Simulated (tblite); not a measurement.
# C2H4FNSi (SMILES N#C[SiH2]CF) at 3 levels

Wanted: a comparison of 3 runs (GFN2-xTB, GFN1-xTB, IPEA1-xTB) of C2H4FNSi. 

Program for the calculation: tblite 0.8.0.

## 1. The structure to begin with

The species is C2H4FNSi (9 atoms), meant as a singlet with charge 0. As SMILES, `N#C[SiH2]CF`. The Si3–C4 distance was set to 3.454 Å, away from the relaxed value. At this shape the atoms don't form one bonded unit as the SMILES string has it.

Bond lengths: N1–C2 1.145 Å, C2–Si3 1.869 Å, C4–F5 1.381 Å, Si3–H6 1.462 Å, Si3–H7 1.462 Å, C4–H8 1.094 Å, C4–H9 1.094 Å. Angles: N1–C2–Si3 179.7°, C2–Si3–H6 108.2°, C2–Si3–H7 108.3°, F5–C4–H8 106.3°, F5–C4–H9 106.4°, H6–Si3–H7 114.4°, H8–C4–H9 108.3°.

## 2. Energy and gradient at GFN2-xTB (run 1)

File run.py:

```python
import json
import numpy as np
from tblite.interface import Calculator

symbols = ["N", "C", "Si", "C", "F", "H", "H", "H", "H"]
numbers = np.array([7, 6, 14, 6, 9, 1, 1, 1, 1])
positions = np.array([  # bohr
    [-6.367156, -0.506923, 3.906807],
    [-5.058483, 0.842493, 2.833612],
    [-2.933713, 3.059349, 1.088658],
    [1.935250, -0.757327, -0.990878],
    [3.668960, 0.680623, -2.309567],
    [-4.340860, 4.103348, -1.046789],
    [-1.999130, 4.948660, 2.873315],
    [1.300377, -2.235773, -2.289158],
    [2.974920, -1.652981, 0.555145],
])

calculator = Calculator("GFN2-xTB", numbers, positions, charge=0, uhf=0)
calculator.set("verbosity", 0)
calculator.set("accuracy", 0.1)
wfn = calculator.singlepoint()

print(f"total energy: {wfn.get('energy') * 627.5095:.8f} kcal/mol")
eps = np.atleast_2d(wfn.get("orbital-energies")) * 27.211386
occ = np.atleast_2d(wfn.get("orbital-occupations"))
filled = occ.sum(axis=0) if eps.shape[0] == 1 else occ[0]
homo = np.nonzero(filled > 0.5)[0].max()
print(f"HOMO {eps[0, homo]:.4f} eV")
if homo + 1 < eps.shape[1]:
    print(f"LUMO {eps[0, homo + 1]:.4f} eV, gap {eps[0, homo + 1] - eps[0, homo]:.4f} eV")
mu = wfn.get("dipole") * 2.541746
print(f"Dipole moment: {np.linalg.norm(mu):.4f} D, components " + " ".join(f"{c:.4f}" for c in mu))
q = wfn.get("charges")
g = wfn.get("gradient")
print("atom     charge      dE/dx        dE/dy        dE/dz   (Eh/bohr)")
for i, s in enumerate(symbols):
    print(f"{s:<2}{i + 1:<3} {q[i]:9.4f} {g[i, 0]:12.7f} {g[i, 1]:12.7f} {g[i, 2]:12.7f}")
print(f"gradient norm {np.linalg.norm(g):.6f} Eh/bohr")
out = {k: np.asarray(wfn.get(k)).tolist() for k in ("energy", "gradient", "charges", "dipole", "orbital-energies", "orbital-occupations")}
out.update(symbols=symbols, positions=(positions * 0.529177210903).tolist())
json.dump(out, open("results.json", "w"))
```

Started as:

```bash
$ python run.py
```

Output:

```text
total energy: -9733.63491366 kcal/mol
HOMO -9.6255 eV
LUMO -9.0004 eV, gap 0.6251 eV
Dipole moment: 2.8818 D, components -0.7680 2.7731 -0.1582
atom     charge      dE/dx        dE/dy        dE/dz   (Eh/bohr)
N 1     -0.1850    0.0024119    0.0031644   -0.0021024
C 2      0.0084   -0.0095078   -0.0060061    0.0069174
Si3      0.4426   -0.0047648    0.0104912    0.0006509
C 4     -0.0122   -0.0092673    0.0036967    0.0049519
F 5     -0.2376    0.0116253   -0.0012109   -0.0067434
H 6     -0.0396   -0.0037120    0.0032803    0.0013407
H 7     -0.0395   -0.0035731    0.0033024    0.0015279
H 8      0.0314    0.0098316   -0.0078443   -0.0009638
H 9      0.0315    0.0069563   -0.0088736   -0.0055792
gradient norm 0.031680 Eh/bohr
```

Wall time 0.33 s (1 thread of Intel Xeon at 2.50GHz (Skylake/Cascade Lake), shared host).

## 3. Energy and forces at GFN1-xTB (run 2)

File xtb_job.py:

```python
# GFN1-xTB energy and gradient
import json
import numpy as np
from tblite.interface import Calculator
from tblite.interface import symbols_to_numbers

geometry = """
N     -3.369354    -0.268252     2.067393
C     -2.676834     0.445828     1.499483
Si    -1.552454     1.618938     0.576093
C      1.024090    -0.400760    -0.524350
F      1.941530     0.360170    -1.222170
H     -2.297084     2.171398    -0.553937
H     -1.057894     2.618718     1.520493
H      0.688130    -1.183120    -1.211370
H      1.574260    -0.874720     0.293770
"""
lines = [l.split() for l in geometry.strip().splitlines()]
symbols = [l[0] for l in lines]
numbers = np.array(symbols_to_numbers(symbols))
positions = np.array([l[1:4] for l in lines], float) / 0.52917721

tb = Calculator("GFN1-xTB", numbers, positions, charge=0, uhf=0)
tb.set("verbosity", 0)
tb.set("accuracy", 0.1)
result = tb.singlepoint()

print(f"Energy: {result.get('energy'):.8f} Eh")
eps = np.atleast_2d(result.get("orbital-energies")) * 27.211386
occ = np.atleast_2d(result.get("orbital-occupations"))
filled = occ.sum(axis=0) if eps.shape[0] == 1 else occ[0]
homo = np.nonzero(filled > 0.5)[0].max()
print("  MO   occupation   energy/eV")
for i in range(max(0, homo - 4), min(eps.shape[1], homo + 5)):
    print(f"{i + 1:4d} {filled[i]:10.4f} {eps[0, i]:12.4f}")
mu = result.get("dipole") * 2.541746
print(f"dipole: {np.linalg.norm(mu):.4f} D, components " + " ".join(f"{c:.4f}" for c in mu))
q = result.get("charges")
g = result.get("gradient")
print("atom     charge      dE/dx        dE/dy        dE/dz   (Eh/bohr)")
for i, s in enumerate(symbols):
    print(f"{s:<2}{i + 1:<3} {q[i]:9.4f} {g[i, 0]:12.7f} {g[i, 1]:12.7f} {g[i, 2]:12.7f}")
print(f"gradient norm {np.linalg.norm(g):.6f} Eh/bohr")
out = {k: np.asarray(result.get(k)).tolist() for k in ("energy", "gradient", "charges", "dipole", "orbital-energies", "orbital-occupations")}
out.update(symbols=symbols, positions=(positions * 0.529177210903).tolist())
json.dump(out, open("results.json", "w"))
```

Started as:

```bash
$ python xtb_job.py
```

Output:

```text
Energy: -16.38187538 Eh
  MO   occupation   energy/eV
  10     2.0000     -14.3122
  11     2.0000     -13.7184
  12     2.0000     -13.2604
  13     2.0000     -12.7805
  14     2.0000     -10.3853
  15     0.0000      -9.4126
  16     0.0000      -8.1660
  17     0.0000      -7.7118
  18     0.0000      -6.2366
dipole: 2.4514 D, components -0.9785 2.2462 0.0805
atom     charge      dE/dx        dE/dy        dE/dz   (Eh/bohr)
N 1     -0.2238    0.0215003    0.0241643   -0.0180462
C 2      0.1272   -0.0254327   -0.0287110    0.0213424
Si3      0.3152   -0.0200618    0.0237382    0.0069179
C 4      0.0816   -0.0025654   -0.0108656    0.0040379
F 5     -0.2657    0.0140316    0.0030541   -0.0090478
H 6     -0.0315   -0.0012099    0.0002456   -0.0003540
H 7     -0.0314   -0.0003351    0.0005247    0.0010477
H 8      0.0142    0.0086200   -0.0055122   -0.0003953
H 9      0.0143    0.0054530   -0.0066381   -0.0055026
gradient norm 0.070380 Eh/bohr
```

Run time: 0.43 s. Hardware: 1 thread of Intel Xeon at 2.50GHz (Skylake/Cascade Lake), shared host.

## 4. Energy and gradient at IPEA1-xTB (run 3)

File job.py:

```python
import json
import numpy as np
from tblite.interface import Calculator
from tblite.interface import symbols_to_numbers

geometry = """
N     -3.369354    -0.268252     2.067393
C     -2.676834     0.445828     1.499483
Si    -1.552454     1.618938     0.576093
C      1.024090    -0.400760    -0.524350
F      1.941530     0.360170    -1.222170
H     -2.297084     2.171398    -0.553937
H     -1.057894     2.618718     1.520493
H      0.688130    -1.183120    -1.211370
H      1.574260    -0.874720     0.293770
"""
lines = [l.split() for l in geometry.strip().splitlines()]
symbols = [l[0] for l in lines]
numbers = np.array(symbols_to_numbers(symbols))
positions = np.array([l[1:4] for l in lines], float) / 0.529177210903

xtb = Calculator("IPEA1-xTB", numbers, positions, charge=0, uhf=0)
xtb.set("verbosity", 0)
xtb.set("accuracy", 0.1)
xtb.add("spin-polarization", 1.0)
result = xtb.singlepoint()

print(f"total energy: {result.get('energy') * 27.211386:.8f} eV")
eps = np.atleast_2d(result.get("orbital-energies")) * 27.211386
occ = np.atleast_2d(result.get("orbital-occupations"))
filled = occ.sum(axis=0) if eps.shape[0] == 1 else occ[0]
homo = np.nonzero(filled > 0.5)[0].max()
print("  MO   occupation   energy/eV")
for i in range(max(0, homo - 4), min(eps.shape[1], homo + 5)):
    print(f"{i + 1:4d} {filled[i]:10.4f} {eps[0, i]:12.4f}")
mu = result.get("dipole") * 2.541746
print(f"|mu|: {np.linalg.norm(mu):.4f} D, components " + " ".join(f"{c:.4f}" for c in mu))
q = result.get("charges")
g = result.get("gradient")
print("atom     charge      dE/dx        dE/dy        dE/dz   (Eh/bohr)")
for i, s in enumerate(symbols):
    print(f"{s:<2}{i + 1:<3} {q[i]:9.4f} {g[i, 0]:12.7f} {g[i, 1]:12.7f} {g[i, 2]:12.7f}")
print(f"gradient norm {np.linalg.norm(g):.6f} Eh/bohr")
out = {k: np.asarray(result.get(k)).tolist() for k in ("energy", "gradient", "charges", "dipole", "orbital-energies", "orbital-occupations")}
out.update(symbols=symbols, positions=(positions * 0.529177210903).tolist())
json.dump(out, open("results.json", "w"))
```

Started as:

```bash
$ python job.py
```

Output:

```text
total energy: -488.22800320 eV
  MO   occupation   energy/eV
  10     1.0000     -15.2928
  11     1.0000     -13.7712
  12     1.0000     -13.7251
  13     1.0000     -13.3551
  14     1.0000     -10.5094
  15     0.0000      -9.2516
  16     0.0000      -7.7146
  17     0.0000      -7.1547
  18     0.0000      -6.3643
|mu|: 2.3402 D, components -0.6197 2.2524 -0.1382
atom     charge      dE/dx        dE/dy        dE/dz   (Eh/bohr)
N 1     -0.1992    0.0148875    0.0149468   -0.0120971
C 2      0.0890   -0.0242520   -0.0228973    0.0193591
Si3      0.2756   -0.0153681    0.0118875    0.0066791
C 4      0.0258   -0.0084417   -0.0025205    0.0058609
F 5     -0.2020    0.0172961   -0.0007967   -0.0102176
H 6     -0.0262   -0.0100983    0.0080027   -0.0111285
H 7     -0.0262    0.0030417    0.0127123    0.0108036
H 8      0.0315    0.0119758   -0.0104718   -0.0039356
H 9      0.0316    0.0109589   -0.0108631   -0.0053238
gradient norm 0.064260 Eh/bohr
```

Wall time 0.35 s (1 thread of Intel Xeon at 2.50GHz (Skylake/Cascade Lake), shared host).

## 5. The series

```csv
run,level,spin polarization,energy (Eh),dipole moment (D),HOMO energy (eV),LUMO energy (eV),wall time
1,GFN2-xTB,–,-15.511534,2.88,-9.63,-9.00,0.33 s
2,GFN1-xTB,–,-16.381875,2.45,-10.39,-9.41,0.43 s
3,IPEA1-xTB,1,-17.942048,2.34,-10.51,-9.25,0.35 s
```

## 6. Outcome

| quantity | value |
| --- | --- |
| run 3: total energy | -17.94205 Eh |
| run 3: dipole moment | 2.34 D |
| run 3: HOMO energy | -10.51 eV |
| run 3: LUMO energy | -9.25 eV |
| run 3: HOMO–LUMO gap | 1.26 eV |
| run 3: largest force on an atom | 1.983 eV/Å |

In words: The dipole moment runs from 2.34 D (IPEA1-xTB) to 2.88 D (GFN2-xTB). The HOMO–LUMO gap runs from 0.63 eV (GFN2-xTB) to 1.26 eV (IPEA1-xTB). All runs together took 1.1 s, the longest 0.43 s.
